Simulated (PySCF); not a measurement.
# C3H3NdO2 (Nd(mal)2+): the cost of one run

The runs use PySCF 2.14.0; PBE0, Nd lcecp-1-SVP with ECP49, O def2-SVP, C def2-SVP, H def2-SVP; scalar-relativistic core potentials, no spin–orbit coupling.

1 further run of the same task is left out (for a known fault of the program).

## 1. The starting structure

9 atoms, charge 2, spin multiplicity 1.

Bond lengths: Nd1–O2 2.522 Å, Nd1–O3 2.522 Å, O2–C4 1.270 Å, O3–C5 1.270 Å, C4–C6 1.405 Å, C4–H7 1.107 Å, C5–C6 1.405 Å, C5–H8 1.107 Å, C6–H9 1.080 Å. Angles: O2–Nd1–O3 67.4°, Nd1–O2–C4 139.1°, Nd1–O3–C5 139.1°, O2–C4–C6 125.3°, O2–C4–H7 115.6°, C6–C4–H7 119.1°, O3–C5–C6 125.3°, O3–C5–H8 115.6°, C6–C5–H8 119.1°, C4–C6–C5 124.0°, C4–C6–H9 118.0°, C5–C6–H9 118.0°.

Geometry (Å):

```csv
atom,x (Å),y (Å),z (Å)
Nd1,0.0000,0.0000,0.0000
O2,1.4000,0.0000,2.0983
O3,-1.4000,0.0000,2.0983
C4,1.2400,0.0000,3.3583
C5,-1.2400,0.0000,3.3583
C6,0.0000,0.0000,4.0183
H7,2.1700,0.0000,3.9583
H8,-2.1700,0.0000,3.9583
H9,0.0000,0.0000,5.0983
```

Formal oxidation states: Nd +3. Ligands: mal is a β-dialdehyde anion (malondialdehyde). Each metal's 3 4f electrons lie in its core potential, so multiplicities, spins and levels count the valence alone.

## 2. SCF at the start, singlet

run.py (the lines that set the calculation)

```python
mol = gto.M(atom='''
Nd     0.00000     0.00000     0.00000
O      1.40000     0.00000     2.09830
O     -1.40000     0.00000     2.09830
C      1.24000     0.00000     3.35830
C     -1.24000     0.00000     3.35830
C      0.00000     0.00000     4.01830
H      2.17000     0.00000     3.95830
H     -2.17000     0.00000     3.95830
H      0.00000     0.00000     5.09830''',
    basis={'Nd': 'lcecp-1-SVP', 'O': 'def2-SVP', 'C': 'def2-SVP', 'H': 'def2-SVP'},
    ecp={'Nd': 'lcecp-1-SVP'},
    charge=2, spin=0)
mf = dft.RKS(mol, xc='PBE0')
mf.grids.atom_grid = (50, 194)  # f atoms: unpruned, at least (60, 302)
mf = mf.density_fit()  # fitting sets: Nd AutoAux, O def2-universal-JKFIT, C def2-universal-JKFIT, H def2-universal-JKFIT
mf.conv_tol = 1e-08; mf.max_cycle = 55
mf.kernel(dm0)  # dm0: free metal ions and neutral atoms
```

Started as:

```sh
> OMP_NUM_THREADS=2 python run.py
```

**Question.** How long does this run take on 2 threads of Intel Xeon Platinum 8488C (Sapphire Rapids), shared host, and how much memory does it need?

About 4.4 s, with a peak of 0.68 GiB.
